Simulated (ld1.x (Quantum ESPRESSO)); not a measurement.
**Pseudopotential generation for fluorine: PAW, LDA (PW92)**

Task: generate the file, and judge it by its errors in other configurations, its logarithmic derivatives, its ghosts and its cutoff.

The numbers are computed with ld1.x (Quantum ESPRESSO) 7.5 (LDA (PW92), scalar-relativistic, spin-unpolarised reference atom).

### Step 1. Starting point

The settings as typed:

| Item | Value |
| --- | --- |
| element | fluorine (F, Z = 9) |
| type | PAW |
| frozen core | [He] |
| valence charge | 7 |
| reference configuration | 2s2 2p5 |
| partial waves | 2s (bound): rcut 0.50, rcutus 0.55 bohr; 2s channel at -0.5 Ry: rcut 0.50, rcutus 0.55 bohr; 2p (bound): rcut 1.25, rcutus 1.50 bohr; 2p channel at 1.35 Ry: rcut 1.25, rcutus 1.50 bohr; 3d channel at 0.05 Ry: rcut 1.10, rcutus 1.25 bohr |
| local potential | all-electron potential smoothed inside 0.60 bohr (lloc = -1) |
| core correction | Bessel-smoothed model core, default radius (core density twice the valence density) |
| augmentation charge | PSQ, inside the norm-conserving radii |

The outer shells as boxes (Hund's rule for the drawing; the calculation is spin-unpolarised):

```
[He] core
2s [↑↓]
2p [↑↓][↑↓][↑ ]
```

The nodes and maxima of the atom's own shells, from an earlier all-electron run, set the scale for the radii.

All-electron outer shells of the reference configuration (LDA (PW92), scalar-relativistic, ld1.x):

```json
{"shell": "1s", "level (eV)": "-658.94", "outermost node (bohr)": "–", "outermost maximum (bohr)": "0.12"}
{"shell": "2s", "level (eV)": "-29.65", "outermost node (bohr)": "0.24", "outermost maximum (bohr)": "0.77"}
{"shell": "2p", "level (eV)": "-11.30", "outermost node (bohr)": "–", "outermost maximum (bohr)": "0.71"}
```

### Step 2. The generation run

The input, F.in:

```
 &input
   title='F', zed=9., rel=1, dft='PW', iswitch=3,
   config='[He] 2s2 2p5 3d-2',
   nld=3, rlderiv=1.65, eminld=-4.0, emaxld=5.0, deld=0.02
 /
 &inputp
   pseudotype=3, lpaw=.true., tm=.true., lloc=-1, rcloc=0.60,
   nlcc=.true., new_core_ps=.true.,
   which_augfun='PSQ', rmatch_augfun_nc=.true.,
   file_pseudopw='F.UPF', file_wfcaegen='ae.wfc', file_wfcncgen='nc.wfc', file_beta='beta', file_chi='chi', file_wfcusgen='us.wfc'
 /
5
2S  1  0   2.00   0.00  0.50  0.55  0.0
2S  1  0   0.00  -0.50  0.50  0.55  0.0
2P  2  1   5.00   0.00  1.25  1.50  0.0
2P  2  1   0.00   1.35  1.25  1.50  0.0
3D  3  2  -2.00   0.05  1.10  1.25  0.0
 &test
   configts(1)='2s2 2p5'
 /
```

Started as:

```sh
$ ld1.x < F.in > F.out
```

Output in F.out (without the banner and most projector matrices):

```text
     Program LD1 v.7.5

     !!!!!!!!!!!!!!!!!!! WARNING !!!!!!!!!!!!!!!!!!!!!!!
     Message from routine ld1_readin:
     US requires at least two energies per channel 3D
     !!!!!!!!!!!!!!!!!!!!!!!!!!!!!!!!!!!!!!!!!!!!!!!!!!!
     --------------------------- All-electron run ----------------------------

     F
     scalar relativistic calculation

     atomic number is  9.00
     dft =PW   lsd =0 sic =0 latt =0  beta=0.20 tr2=1.0E-14
     Exchange-correlation= PW
                           (   1   4   0   0   0   0   0)
     mesh =1105 r(mesh) =  99.76081 a.u. xmin = -7.00 dx = 0.01250
     1 Ry =  13.60569312 eV, c = 137.03599908

     n l     nl                  e(Ry)          e(Ha)          e(eV)
     1 0     1S 1( 2.00)       -48.4315       -24.2158      -658.9448
     2 0     2S 1( 2.00)        -2.1792        -1.0896       -29.6490
     2 1     2P 1( 5.00)        -0.8302        -0.4151       -11.2953

     final scf error:  5.0E-15 reached in  40 iterations

     Etot =    -198.377594 Ry,     -99.188797 Ha,   -2699.064669 eV

     Ekin =     197.872565 Ry,      98.936283 Ha,    2692.193401 eV
     Encl =    -476.135291 Ry,    -238.067645 Ha,   -6478.150648 eV
     Eh   =      99.142751 Ry,      49.571376 Ha,    1348.905851 eV
     Exc  =     -19.257620 Ry,      -9.628810 Ha,    -262.013274 eV

     normalization and overlap integrals

     s(1S/1S) =  1.000000  <r> =   0.1772  <r2> =    0.0424  r(max) =   0.1154
     s(2S/2S) =  1.000000  <r> =   1.0100  <r2> =    1.2456  r(max) =   0.7713
     s(2P/2P) =  1.000000  <r> =   1.1044  <r2> =    1.6353  r(max) =   0.7066

     ------------------------ End of All-electron run ------------------------

     --------------------- Generating PAW atomic setup --------------------

      Generating local potential from pseudized AE potential:
      Matching radius rcloc =   0.6000

      Local pseudo, rcloc= 0.593 Estimated cut-off energy=    68.01 Ry

      Computing core charge for nlcc:

       r > 0.28 : true rho core
      Core charge pseudized with two Bessel functions
      Integrated core pseudo-charge :   1.45
      Wfc-us  2S rcutus= 0.550  Estimated cut-off energy=   135.05 Ry
      Wfc-us  2S rcutus= 0.550  Estimated cut-off energy=   137.10 Ry
      Wfc-us  2P rcutus= 1.496  Estimated cut-off energy=    35.51 Ry
      Wfc-us  2P rcutus= 1.496  Estimated cut-off energy=    66.30 Ry
      Wfc-us  3D rcutus= 1.256  Estimated cut-off energy=    64.21 Ry

     Required augmentation: PSQ   radius:    1.500000

     Q pseudized with Bessel functions
     Expected ecutrho=     944.7908 due to l1=  0   l2=  2

     Estimated PAW energy =  -57.926378 Ryd

     The PAW screened D coefficients
     1.46234     2.08211     0.00000     0.00000     0.00000
     2.08211     2.96160     0.00000     0.00000     0.00000
     0.00000     0.00000    -0.73271    -0.16551     0.00000
     0.00000     0.00000    -0.16551    -0.41273     0.00000
     0.00000     0.00000     0.00000     0.00000    -0.00396

     The PAW descreened D coefficients (US)
     1.98038     2.76841     0.00000     0.00000     0.00000
     2.76841     3.86811     0.00000     0.00000     0.00000
     0.00000     0.00000     3.31140     2.20020     0.00000
     0.00000     0.00000     2.20020     0.32704     0.00000
     0.00000     0.00000     0.00000     0.00000     0.07222

     ------------------- End of pseudopotential generation -------------------

     [... the all-electron block is printed once more ...]


     Computing logarithmic derivative in   1.64303
     Computing logarithmic derivative in   1.64303
     Computing the partial wave expansion
     R is outside the sphere for l=    0 j= 0.00
     R is outside the sphere for l=    0 j= 0.00
     R is outside the sphere for l=    1 j= 0.00
     R is outside the sphere for l=    1 j= 0.00
     R is outside the sphere for l=    2 j= 0.00

     ---------------------- Testing the pseudopotential ----------------------

     F
     scalar relativistic calculation

     atomic number is  9.00   valence charge is  7.00
     dft = SLA  PW   NOGX NOGC   lsd =0 sic =0 latt =0  beta=0.20 tr2=1.0E-14
     mesh =1105 r(mesh) =  99.76081 xmin = -7.00 dx = 0.01250

     n l     nl             e AE (Ry)        e PS (Ry)    De AE-PS (Ry)
     1 0     2S   1( 2.00)       -2.17916       -2.17921        0.00005
     2 1     2P   1( 5.00)       -0.83019       -0.83019        0.00000

     eps = 1.1E-16  iter =  4

     Etot =    -198.377594 Ry,     -99.188797 Ha,   -2699.064669 eV
     Etotps =   -57.926488 Ry,     -28.963244 Ha,    -788.130021 eV

     Ekin =      50.428796 Ry,      25.214398 Ha,     686.118721 eV
     Encl =    -131.483731 Ry,     -65.741866 Ha,   -1788.927299 eV
     Ehrt =      42.386063 Ry,      21.193032 Ha,     576.691769 eV
     Ecxc =     -19.257616 Ry,      -9.628808 Ha,    -262.013213 eV
     (Ecc =      -5.157510 Ry,      -2.578755 Ha,     -70.171493 eV)

     ---------------------- End of pseudopotential test ----------------------
```

It took 1.6 s on 1 thread of Neoverse-V1, shared host. (Generation and the later configuration tests together.)

Partial waves on a coarse radial grid (AE all-electron, PS pseudo):

| r (bohr) | 2p AE | 2p PS | 2s AE | 2s PS |
| --- | --- | --- | --- | --- |
| 0.075 | 0.0869 | 0.0126 | -0.4435 | 0.0428 |
| 0.150 | 0.2561 | 0.0494 | -0.3526 | 0.1102 |
| 0.225 | 0.4329 | 0.1079 | -0.0791 | 0.2174 |
| 0.300 | 0.5869 | 0.1838 | 0.2227 | 0.3645 |
| 0.375 | 0.7084 | 0.2720 | 0.4890 | 0.5360 |
| 0.450 | 0.7969 | 0.3664 | 0.6984 | 0.7063 |
| 0.525 | 0.8557 | 0.4609 | 0.8487 | 0.8489 |
| 0.600 | 0.8895 | 0.5498 | 0.9464 | 0.9464 |
| 0.675 | 0.9033 | 0.6280 | 1.0003 | 1.0003 |
| 0.750 | 0.9017 | 0.6917 | 1.0201 | 1.0201 |
| 0.825 | 0.8885 | 0.7384 | 1.0140 | 1.0140 |
| 0.900 | 0.8669 | 0.7674 | 0.9893 | 0.9893 |
| 0.975 | 0.8394 | 0.7792 | 0.9515 | 0.9515 |
| 1.050 | 0.8080 | 0.7755 | 0.9051 | 0.9051 |
| 1.125 | 0.7740 | 0.7591 | 0.8536 | 0.8536 |
| 1.200 | 0.7387 | 0.7334 | 0.7994 | 0.7994 |
| 1.275 | 0.7029 | 0.7017 | 0.7444 | 0.7444 |
| 1.350 | 0.6671 | 0.6671 | 0.6900 | 0.6900 |
| 1.425 | 0.6318 | 0.6319 | 0.6371 | 0.6371 |
| 1.500 | 0.5975 | 0.5975 | 0.5863 | 0.5863 |
| 1.575 | 0.5641 | 0.5641 | 0.5381 | 0.5381 |
| 1.650 | 0.5320 | 0.5320 | 0.4927 | 0.4927 |
| 1.725 | 0.5012 | 0.5012 | 0.4502 | 0.4502 |
| 1.800 | 0.4718 | 0.4718 | 0.4107 | 0.4107 |
| 1.875 | 0.4437 | 0.4437 | 0.3740 | 0.3740 |
| 1.950 | 0.4171 | 0.4171 | 0.3401 | 0.3401 |

[end of part 1 of 2]
